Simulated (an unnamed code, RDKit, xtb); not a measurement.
# C5H12NP: ranking a sample of isomers

A sample of isomers of C5H12NP is drawn. Aim: find which of them has the lowest free energy at 298.15 K, then its properties. The sample is small against all isomers, and the most stable one of this formula need not be in it.

The funnel: GFN2-xTB relaxations, single points with a density functional, relaxations at B3LYP-D3(BJ)/def2-SVP, harmonic vibrations (at GFN2-xTB), and a last energy at a higher level. All values are calculated.

### Step 1. Candidates

Isomers were taken from a list of plausible structures; this is a sample, not all of them. That gives 10 candidates.

| label | SMILES | spin |
| --- | --- | --- |
| c082 | CCC(=P)N(C)C | singlet |
| c106 | CN[P@](C)C1CC1 | singlet |
| c216 | C=PN(CC)CC | singlet |
| c308 | C=C[P@](C)N(C)C | singlet |
| c366 | C=C[P@](N)CCC | singlet |
| c508 | CN[P@@]1CC[C@H]1C | singlet |
| c671 | C/C=P/N(C)CC | singlet |
| c674 | C[C@@H]1C[P@]1N(C)C | singlet |
| c770 | C[C@@H]1CC[P@@](N)C1 | singlet |
| c799 | C[C@H]1C[P@](C)(=N)C1 | singlet |

Candidates are built by distance geometry, with a force field where one applies, in up to four conformers (letters a to d).

### Step 2. Search with GFN2-xTB

All 33 starts are relaxed the same way. One of them, c799b (taken from a list of plausible isomers, embedded by distance geometry and MMFF94), in full:

The input, start.xyz:

```xyz
19
c799b
C     -2.541678     1.670829    -1.498765
C     -2.315474     1.165569    -0.023203
C     -1.840281    -0.309232     0.091675
C      0.840448     0.309648    -0.920864
C     -1.111685     1.799931     0.725928
N      0.369687    -0.342425     1.906710
P     -0.248407     0.325505     0.443445
H     -2.795410     2.748396    -1.497482
H     -1.677140     1.586403    -2.142133
H     -3.342090     1.131412    -1.909180
H     -3.245112     1.334411     0.522630
H     -1.971117    -0.911819    -0.845242
H     -2.355663    -0.858554     0.879677
H      0.350536     0.750025    -1.836857
H      1.184831    -0.704661    -1.169138
H      1.692563     0.906479    -0.673343
H      1.347172    -0.651923     1.704556
H     -1.356417     2.046633     1.771974
H     -0.718281     2.708943     0.240265
```

On the command line:

```bash
$ xtb start.xyz --gfn 2 --opt
```

Output, shortened:

```text
* xtb version 6.7.1
[...]
          :  # basis functions                  46          :
[...]
          :  # electrons                        42          :
[...]
          :  Hamiltonian                  GFN2-xTB          :
[...]
          :  net charge                          0          :
          :  unpaired electrons                  0          :
[...]
   *** convergence criteria satisfied after 11 iterations ***
[...]
   *** GEOMETRY OPTIMIZATION CONVERGED AFTER 24 ITERATIONS ***
[...]
   *** convergence criteria satisfied after 3 iterations ***
[...]
         ::                     SUMMARY                     ::
         :::::::::::::::::::::::::::::::::::::::::::::::::::::
         :: total energy             -22.246261649944 Eh    ::
         :: gradient norm              0.000428304241 Eh/a0 ::
         :: HOMO-LUMO gap              5.574818311538 eV    ::
         ::.................................................::
         :: SCC energy               -22.551407558656 Eh    ::
         :: -> isotropic ES            0.021690533259 Eh    ::
         :: -> anisotropic ES          0.006008493801 Eh    ::
         :: -> anisotropic XC          0.015377130476 Eh    ::
         :: -> dispersion             -0.014199116114 Eh    ::
         :: repulsion energy           0.305145908712 Eh    ::
         :: add. restraining           0.000000000000 Eh    ::
         :: total charge               0.000000000000 e     ::
         :::::::::::::::::::::::::::::::::::::::::::::::::::::
[...]
        21        2.0000           -0.3552693              -9.6674 (HOMO)
        22                         -0.1503985              -4.0926 (LUMO)
[...]
          | TOTAL ENERGY              -22.246261649944 Eh   |
          | GRADIENT NORM               0.000428304241 Eh/α |
          | HOMO-LUMO GAP               5.574818311538 eV   |
           -------------------------------------------------
[...]
```

### Step 3. Distinct minima at GFN2-xTB

33 of the 33 relaxations converged; 3 ended on a minimum already found. 30 distinct structures remain, the lowest 22 here:

| label | start | SMILES after | spin | energy (kcal/mol) |
| --- | --- | --- | --- | --- |
| c770a | drawn | C[C@@H]1CC[P@@](N)C1 | singlet | 0.0 |
| c770b | drawn | C[C@@H]1CC[P@@](N)C1 | singlet | 0.5 |
| c508b | drawn | CN[P@@]1CC[C@H]1C | singlet | 17.3 |
| c508a | drawn | CN[P@@]1CC[C@H]1C | singlet | 17.5 |
| c508c | drawn | CN[P@@]1CC[C@H]1C | singlet | 17.8 |
| c508d | drawn | CN[P@@]1CC[C@H]1C | singlet | 18.7 |
| c674a | drawn | C[C@@H]1C[P@]1N(C)C | singlet | 23.1 |
| c799b | drawn | C[C@H]1C[P@](C)(=N)C1 | singlet | 24.1 |
| c799a | drawn | C[C@H]1C[P@](C)(=N)C1 | singlet | 24.6 |
| c216c | drawn | C=PN(CC)CC | singlet | 26.0 |
| c671d | drawn | C/C=P/N(C)CC | singlet | 26.2 |
| c106b | drawn | CN[P@](C)C1CC1 | singlet | 26.6 |
| c671b | drawn | C/C=P/N(C)CC | singlet | 26.7 |
| c106a | drawn | CN[P@](C)C1CC1 | singlet | 27.0 |
| c216d | drawn | C=PN(CC)CC | singlet | 27.0 |
| c106c | drawn | CN[P@](C)C1CC1 | singlet | 27.6 |
| c216b | drawn | C=PN(CC)CC | singlet | 27.7 |
| c671a | drawn | C/C=P/N(C)CC | singlet | 27.9 |
| c082a | drawn | CCC(=P)N(C)C | singlet | 28.2 |
| c106d | drawn | CN[P@](C)C1CC1 | singlet | 28.2 |
| c082b | drawn | CCC(=P)N(C)C | singlet | 30.9 |
| c082d | drawn | CCC(=P)N(C)C | singlet | 31.4 |

### Step 4. Screening with a density functional

A choice of the minima (the low ones first, few conformers of a pattern, up to a cap) and the lowest that fell apart get a single point at r2SCAN-D4/def2-SVP on the tight-binding geometry, and one at HF/STO-3G for comparison. The lowest singlets are also tried as triplets at the same geometry (label ending in t). Within 30 kcal/mol but not screened, among others: c508c, c508d, c106c, c216b, c671a, c106d. The first, c770a:

The input, input.yaml:

```yaml
crystal:
  periodic: [false, false, false]
  atoms:
    - {symbol: C, position_ang: [-0.504778, -1.480744, -2.076673]}
    - {symbol: C, position_ang: [-0.011390, -0.628912, -0.914663]}
    - {symbol: C, position_ang: [0.692641, -1.446828, 0.165384]}
    - {symbol: C, position_ang: [0.949884, -0.509113, 1.342766]}
    - {symbol: C, position_ang: [-1.152978, 0.083235, -0.192823]}
    - {symbol: N, position_ang: [0.431819, 2.046233, 0.697584]}
    - {symbol: P, position_ang: [-0.452823, 0.733331, 1.403587]}
    - {symbol: H, position_ang: [-1.015803, -0.864186, -2.813082]}
    - {symbol: H, position_ang: [0.330279, -1.978421, -2.565395]}
    - {symbol: H, position_ang: [-1.199205, -2.241388, -1.723814]}
    - {symbol: H, position_ang: [0.686960, 0.126600, -1.287742]}
    - {symbol: H, position_ang: [0.037597, -2.264886, 0.475871]}
    - {symbol: H, position_ang: [1.624883, -1.879189, -0.201579]}
    - {symbol: H, position_ang: [1.020249, -1.053313, 2.286033]}
    - {symbol: H, position_ang: [1.873643, 0.055152, 1.199931]}
    - {symbol: H, position_ang: [-0.211485, 2.790482, 0.439190]}
    - {symbol: H, position_ang: [1.073441, 2.436370, 1.383242]}
    - {symbol: H, position_ang: [-1.582888, 0.897708, -0.778120]}
    - {symbol: H, position_ang: [-1.952583, -0.622897, 0.047708]}
basis:
  gaussian:
    orbitals: def2-SVP
hamiltonian:
  xc: r2scan
  dispersion: d4
scf:
  lower_state_search: "off"
```

On the command line:

```bash
$ dft run input.yaml --threads 4 --pin off --max-ram 7830MiB --events-out events.jsonl --progress --plain --runs-dir runs
```

Output, shortened:

```text
Warning: RAYON_NUM_THREADS=4 ignored (pool sized by the plan → 4); use --threads N
Functional definition: r2SCAN
  name "r2SCAN"
[...]
1865 factors; their error is unknown
[...]
mean field -16147.10378781 eV, -593.3951193018 hartree, gradient 6.0e-6 eV, S^2 0.000000; 0 other end points of the search recorded, 0 dependent functions left out
reference -16147.10379969 eV, -593.3951197384 hartree; 32, 32 occupied and 130, 130 virtual orbitals, 1865 factors
Total energy: -16147.23829019 eV, -593.4000621733 hartree
Checks for a lower state left out: stability, starts, cluster_reference, orbital_swaps, neighbouring_geometries, increment
```

Run time: 3 s. Hardware: 4 threads of Arm Neoverse V1, shared host; peak memory 0.23 GiB.

Relative energies in kcal/mol, each column from its lowest structure that stays in one piece:

| label | SMILES | spin | GFN2-xTB | HF/STO-3G | r2SCAN-D4/def2-SVP |
| --- | --- | --- | --- | --- | --- |
| c770a | C[C@@H]1CC[P@@](N)C1 | singlet | 0.0 | 0.0 | 0.0 |
| c770b | C[C@@H]1CC[P@@](N)C1 | singlet | 0.5 | 1.3 | 0.8 |
| c508b | CN[P@@]1CC[C@H]1C | singlet | 17.3 | 24.8 | 23.7 |
| c216c | C=PN(CC)CC | singlet | 26.0 | 60.3 | 23.9 |
| c508a | CN[P@@]1CC[C@H]1C | singlet | 17.5 | 25.0 | 24.1 |
| c671d | C/C=P/N(C)CC | singlet | 26.2 | 58.6 | 24.4 |
| c671b | C/C=P/N(C)CC | singlet | 26.7 | 59.3 | 24.6 |
| c216d | C=PN(CC)CC | singlet | 27.0 | 62.4 | 25.8 |
| c082a | CCC(=P)N(C)C | singlet | 28.2 | 67.7 | 25.8 |
| c799b | C[C@H]1C[P@](C)(=N)C1 | singlet | 24.1 | 100.4 | 27.0 |
| c674a | C[C@@H]1C[P@]1N(C)C | singlet | 23.1 | 42.6 | 27.8 |
| c799a | C[C@H]1C[P@](C)(=N)C1 | singlet | 24.6 | 100.2 | 27.8 |
| c106b | CN[P@](C)C1CC1 | singlet | 26.6 | 44.1 | 30.0 |
| c106a | CN[P@](C)C1CC1 | singlet | 27.0 | 44.1 | 30.2 |
| c770at | C[C@@H]1CC[P@@](N)C1 | triplet | – | – | 103.4 |
| c508bt | CN[P@@]1CC[C@H]1C | triplet | – | – | 116.6 |

### Step 5. Refinement at B3LYP-D3(BJ)/def2-SVP

3 candidates are relaxed at B3LYP-D3(BJ)/def2-SVP (chosen among the lowest in one piece, one conformer a pattern). The first, c770a:

Changes to input.yaml since step 4:

```diff
@@ -26,5 +26,7 @@
 hamiltonian:
-  xc: r2scan
-  dispersion: d4
+  xc: {name: B3LYP}
+  dispersion: d3bj
 scf:
   lower_state_search: "off"
+relax:
+  f_tol: 0.006
```

On the command line:

```bash
$ dft run input.yaml --threads 4 --pin off --max-ram 7830MiB --events-out events.jsonl --progress --plain --runs-dir runs
```

Output:

```text
Warning: RAYON_NUM_THREADS=4 ignored (pool sized by the plan → 4); use --threads N
The last accepted step is kept in runs//last_step.txt (removed where the run ends without a failure and the disk answers)
Functional definition: B3LYP
  name "B3LYP"
  parameter a0 = 0.2
  parameter ax = 0.72
  parameter ac = 0.81
  exchange = (1 - a0 - ax)*slater_x + ax*b88_x + a0*exact_x
  correlation = (1 - ac)*vwn_rpa_c + ac*lyp_c
these checks for a lower state are left out or cut short: stability, starts, cluster_reference, orbital_swaps, neighbouring_geometries, increment
1832 factors; integrals over basis functions are off by at most 2.5e-4 eV
mean field evaluation 1: about -16135.7917 eV, gradient 8.4e1 eV
mean field evaluation 2: about -16116.8592 eV, gradient 1.2e2 eV
mean field evaluation 4: about -16152.3978 eV, gradient 5.2e0 eV
mean field evaluation 8: about -16152.4931 eV, gradient 5.6e-2 eV
mean field evaluation 16: about -16152.4931 eV, gradient 9.4e-6 eV
mean field -16152.49313283 eV, -593.5931740786 hartree, gradient 3.1e-6 eV, S^2 0.000000; 0 other end points of the search recorded, 0 dependent functions left out
the calculation of the forces begins
reference -16152.49341276 eV, -593.5931843657 hartree; 32, 32 occupied and 130, 130 virtual orbitals, 1832 factors
relax step   1: F+E_penalty+E_count = -16153.40006177 eV  Δ(F+E_penalty+E_count) = +0.000e0 eV  max|allowed force component| = 5.706e-1 eV/Å  Δτ_max = 0.0000 Å  (16 SCF iters, accepted)
these checks for a lower state are left out or cut short: stability, starts, cluster_reference, orbital_swaps, neighbouring_geometries, increment
1832 factors; integrals over basis functions are off by at most 2.7e-4 eV
mean field -16152.56951507 eV, -593.5959810739 hartree, gradient 2.6e-6 eV, S^2 0.000000; 0 other end points of the search recorded, 0 dependent functions left out
the calculation of the forces begins
reference -16152.56979790 eV, -593.5959914678 hartree; 32, 32 occupied and 130, 130 virtual orbitals, 1832 factors
relax step   2: F+E_penalty+E_count = -16153.46413524 eV  Δ(F+E_penalty+E_count) = -6.407e-2 eV  max|allowed force component| = 4.755e-1 eV/Å  Δτ_max = 0.0801 Å  (19 SCF iters, accepted)
these checks for a lower state are left out or cut short: stability, starts, cluster_reference, orbital_swaps, neighbouring_geometries, increment
1832 factors; integrals over basis functions are off by at most 2.7e-4 eV
mean field evaluation 32: about -16152.5842 eV, gradient 2.4e-6 eV
mean field -16152.58415431 eV, -593.5965190561 hartree, gradient 2.4e-6 eV, S^2 0.000000; 0 other end points of the search recorded, 0 dependent functions left out
the calculation of the forces begins
reference -16152.58443702 eV, -593.5965294456 hartree; 32, 32 occupied and 130, 130 virtual orbitals, 1832 factors
relax step   3: F+E_penalty+E_count = -16153.47748271 eV  Δ(F+E_penalty+E_count) = -1.335e-2 eV  max|allowed force component| = 1.776e-1 eV/Å  Δτ_max = 0.0284 Å  (19 SCF iters, accepted)
[... from here on, the SCF cycles and remarks between the steps are left out ...]
relax step   4: F+E_penalty+E_count = -16153.47976954 eV  Δ(F+E_penalty+E_count) = -2.287e-3 eV  max|allowed force component| = 6.921e-2 eV/Å  Δτ_max = 0.0268 Å  (19 SCF iters, accepted)
relax step   5: F+E_penalty+E_count = -16153.48085776 eV  Δ(F+E_penalty+E_count) = -1.088e-3 eV  max|allowed force component| = 2.395e-2 eV/Å  Δτ_max = 0.0277 Å  (19 SCF iters, accepted)
relax step   6: F+E_penalty+E_count = -16153.48133107 eV  Δ(F+E_penalty+E_count) = -4.733e-4 eV  max|allowed force component| = 8.562e-2 eV/Å  Δτ_max = 0.0362 Å  (18 SCF iters, accepted)
relax step   7: F+E_penalty+E_count = -16153.48183713 eV  Δ(F+E_penalty+E_count) = -5.061e-4 eV  max|allowed force component| = 1.085e-1 eV/Å  Δτ_max = 0.0612 Å  (18 SCF iters, accepted)
relax step   8: F+E_penalty+E_count = -16153.48227356 eV  Δ(F+E_penalty+E_count) = -4.364e-4 eV  max|allowed force component| = 6.947e-2 eV/Å  Δτ_max = 0.0165 Å  (14 SCF iters, accepted)
relax step   9: F+E_penalty+E_count = -16153.48290863 eV  Δ(F+E_penalty+E_count) = -6.351e-4 eV  max|allowed force component| = 1.206e-1 eV/Å  Δτ_max = 0.0695 Å  (18 SCF iters, accepted)
relax step  10: F+E_penalty+E_count = -16153.48348261 eV  Δ(F+E_penalty+E_count) = -5.740e-4 eV  max|allowed force component| = 1.171e-1 eV/Å  Δτ_max = 0.0393 Å  (18 SCF iters, accepted)
relax step  11: F+E_penalty+E_count = -16153.48431813 eV  Δ(F+E_penalty+E_count) = -8.355e-4 eV  max|allowed force component| = 1.204e-1 eV/Å  Δτ_max = 0.0569 Å  (18 SCF iters, accepted)
relax step  12: F+E_penalty+E_count = -16153.48493758 eV  Δ(F+E_penalty+E_count) = -6.194e-4 eV  max|allowed force component| = 1.853e-1 eV/Å  Δτ_max = 0.0639 Å  (18 SCF iters, accepted)
relax step  13: F+E_penalty+E_count = -16153.48651952 eV  Δ(F+E_penalty+E_count) = -1.582e-3 eV  max|allowed force component| = 1.809e-1 eV/Å  Δτ_max = 0.0411 Å  (18 SCF iters, accepted)
relax step  14: F+E_penalty+E_count = -16153.48329404 eV  Δ(F+E_penalty+E_count) = +3.225e-3 eV  max|allowed force component| = 7.884e-1 eV/Å  Δτ_max = 0.1675 Å  (18 SCF iters, rejected (line search))
relax step  15: F+E_penalty+E_count = -16153.49054293 eV  Δ(F+E_penalty+E_count) = -4.023e-3 eV  max|allowed force component| = 1.686e-1 eV/Å  Δτ_max = 0.0837 Å  (19 SCF iters, accepted)
relax step  16: F+E_penalty+E_count = -16153.49604341 eV  Δ(F+E_penalty+E_count) = -5.500e-3 eV  max|allowed force component| = 3.788e-1 eV/Å  Δτ_max = 0.0976 Å  (19 SCF iters, accepted)
relax step  17: F+E_penalty+E_count = -16153.49484115 eV  Δ(F+E_penalty+E_count) = +1.202e-3 eV  max|allowed force component| = 9.321e-1 eV/Å  Δτ_max = 0.1464 Å  (18 SCF iters, rejected (line search))
relax step  18: F+E_penalty+E_count = -16153.50518263 eV  Δ(F+E_penalty+E_count) = -9.139e-3 eV  max|allowed force component| = 1.537e-1 eV/Å  Δτ_max = 0.0732 Å  (19 SCF iters, accepted)
relax step  19: F+E_penalty+E_count = -16153.51477112 eV  Δ(F+E_penalty+E_count) = -9.588e-3 eV  max|allowed force component| = 1.977e-1 eV/Å  Δτ_max = 0.0732 Å  (19 SCF iters, accepted)
relax step  20: F+E_penalty+E_count = -16153.52851497 eV  Δ(F+E_penalty+E_count) = -1.374e-2 eV  max|allowed force component| = 5.065e-1 eV/Å  Δτ_max = 0.1097 Å  (18 SCF iters, accepted)
relax step  21: F+E_penalty+E_count = -16153.53813947 eV  Δ(F+E_penalty+E_count) = -9.625e-3 eV  max|allowed force component| = 1.025e0 eV/Å  Δτ_max = 0.1657 Å  (18 SCF iters, accepted)
relax step  22: F+E_penalty+E_count = -16153.57690265 eV  Δ(F+E_penalty+E_count) = -3.876e-2 eV  max|allowed force component| = 2.711e-1 eV/Å  Δτ_max = 0.1999 Å  (18 SCF iters, accepted)
relax step  23: F+E_penalty+E_count = -16153.55068891 eV  Δ(F+E_penalty+E_count) = +2.621e-2 eV  max|allowed force component| = 8.159e-1 eV/Å  Δτ_max = 0.2000 Å  (18 SCF iters, rejected (line search))
relax step  24: F+E_penalty+E_count = -16153.59252083 eV  Δ(F+E_penalty+E_count) = -1.562e-2 eV  max|allowed force component| = 1.920e-1 eV/Å  Δτ_max = 0.0975 Å  (19 SCF iters, accepted)
relax step  25: F+E_penalty+E_count = -16153.59786400 eV  Δ(F+E_penalty+E_count) = -5.343e-3 eV  max|allowed force component| = 1.298e-1 eV/Å  Δτ_max = 0.1000 Å  (18 SCF iters, accepted)
relax step  26: F+E_penalty+E_count = -16153.59365189 eV  Δ(F+E_penalty+E_count) = +4.212e-3 eV  max|allowed force component| = 4.852e-1 eV/Å  Δτ_max = 0.1499 Å  (17 SCF iters, rejected (line search))
relax step  27: F+E_penalty+E_count = -16153.60348691 eV  Δ(F+E_penalty+E_count) = -5.623e-3 eV  max|allowed force component| = 7.371e-2 eV/Å  Δτ_max = 0.0738 Å  (18 SCF iters, accepted)
relax step  28: F+E_penalty+E_count = -16153.60459214 eV  Δ(F+E_penalty+E_count) = -1.105e-3 eV  max|allowed force component| = 4.158e-2 eV/Å  Δτ_max = 0.0750 Å  (18 SCF iters, accepted)
relax step  29: F+E_penalty+E_count = -16153.60488926 eV  Δ(F+E_penalty+E_count) = -2.971e-4 eV  max|allowed force component| = 2.544e-2 eV/Å  Δτ_max = 0.0104 Å  (13 SCF iters, accepted)
relax step  30: F+E_penalty+E_count = -16153.60489003 eV  Δ(F+E_penalty+E_count) = -7.690e-7 eV  max|allowed force component| = 3.701e-2 eV/Å  Δτ_max = 0.0028 Å  (13 SCF iters, accepted)
these checks for a lower state are left out or cut short: stability, starts, cluster_reference, orbital_swaps, neighbouring_geometries, increment
1832 factors; integrals over basis functions are off by at most 5.6e-4 eV
mean field evaluation 224: about -16152.7119 eV, gradient 9.2e-7 eV
mean field -16152.71191780 eV, -593.6012142776 hartree, gradient 9.1e-7 eV, S^2 0.000000; 0 other end points of the search recorded, 0 dependent functions left out
the calculation of the forces begins
reference -16152.71219691 eV, -593.6012245350 hartree; 32, 32 occupied and 130, 130 virtual orbitals, 1832 factors
relax step  31: F+E_penalty+E_count = -16153.60493165 eV  Δ(F+E_penalty+E_count) = -4.161e-5 eV  max|allowed force component| = 3.550e-3 eV/Å  Δτ_max = 0.0036 Å  (13 SCF iters, accepted)
Total energy: -16153.60521077 eV, -593.6340421888 hartree
Atom 0 at    -0.437891    -1.526364    -2.097630 Å, force    -0.000056    -0.000903    -0.000170 eV/Å
Atom 1 at    -0.017981    -0.644750    -0.923643 Å, force     0.000923    -0.000636    -0.001732 eV/Å
Atom 2 at     0.697121    -1.414317     0.198919 Å, force    -0.000045     0.000203     0.000022 eV/Å
Atom 3 at     0.867669    -0.470384     1.400682 Å, force    -0.002540     0.001771     0.000267 eV/Å
Atom 4 at    -1.189948     0.071249    -0.235259 Å, force    -0.000744    -0.000524     0.001121 eV/Å
Atom 5 at     0.163119     2.232838     0.798940 Å, force    -0.000965    -0.003550     0.000535 eV/Å
Atom 6 at    -0.569380     0.781147     1.383618 Å, force     0.001709     0.002948     0.000003 eV/Å
Atom 7 at    -0.943926    -0.938823    -2.880030 Å, force     0.000061     0.000153    -0.000184 eV/Å
Atom 8 at     0.430521    -2.024846    -2.558659 Å, force    -0.000108     0.000623     0.000077 eV/Å
Atom 9 at    -1.137228    -2.311760    -1.763795 Å, force     0.000017     0.000055    -0.000641 eV/Å
Atom 10 at     0.678126     0.128019    -1.303952 Å, force    -0.000328    -0.000638     0.000205 eV/Å
Atom 11 at     0.065781    -2.274355     0.486469 Å, force     0.000533    -0.000307    -0.000703 eV/Å
Atom 12 at     1.659809    -1.831285    -0.141236 Å, force     0.000274     0.000068     0.000095 eV/Å
Atom 13 at     0.907536    -1.012121     2.358179 Å, force     0.000678    -0.000418     0.000128 eV/Å
Atom 14 at     1.797259     0.117892     1.325726 Å, force    -0.000337    -0.000333     0.000762 eV/Å
Atom 15 at     0.333667     2.932059     1.515640 Å, force     0.000681     0.000786    -0.000526 eV/Å
Atom 16 at     0.958471     2.169297     0.165016 Å, force     0.000282     0.001162    -0.000337 eV/Å
Atom 17 at    -1.639151     0.874909    -0.837796 Å, force     0.000843    -0.000130     0.001664 eV/Å
Atom 18 at    -1.986111    -0.659168    -0.003783 Å, force    -0.000878    -0.000329    -0.000588 eV/Å
Dipole moment:     0.319069    -0.024767    -0.122322 e Å
Checks for a lower state left out: stability, starts, cluster_reference, orbital_swaps, neighbouring_geometries, increment
```

It took 1.9 min on 4 threads of Arm Neoverse V1, shared host; peak memory 0.46 GiB.

Energy change by step (eV): 0.0000, -0.0641, -0.0774, -0.0797, -0.0808, -0.0813, -0.0818, -0.0822, -0.0828, -0.0834, -0.0843, -0.0849, -0.0865, -0.0832, -0.0905, -0.0960, -0.0948, -0.1051, -0.1147, -0.1285, -0.1381, -0.1768, -0.1506, -0.1925, -0.1978, -0.1936, -0.2034, -0.2045, -0.2048, -0.2048.

After the run. Some bond lengths: C1–C2 1.527 Å, C2–C3 1.537 Å, C3–C4 1.538 Å, C2–C5 1.536 Å, C4–P7 1.906 Å, C5–P7 1.873 Å, N6–P7 1.728 Å, C1–H8 1.102 Å, C1–H9 1.102 Å, C1–H10 1.103 Å, C2–H11 1.107 Å, C3–H12 1.105 Å, C3–H13 1.103 Å, C4–H14 1.101 Å, C4–H15 1.103 Å, N6–H16 1.016 Å. Some angles: C1–C2–C3 113.6°, C1–C2–C5 113.8°, C3–C2–C5 105.1°, C2–C3–C4 108.4°, C3–C4–P7 108.2°, C2–C5–P7 108.1°, C4–P7–C5 90.5°, C4–P7–N6 103.6°, C5–P7–N6 99.6°, C1–C2–H11 108.2°.

[end of part 1 of 2]
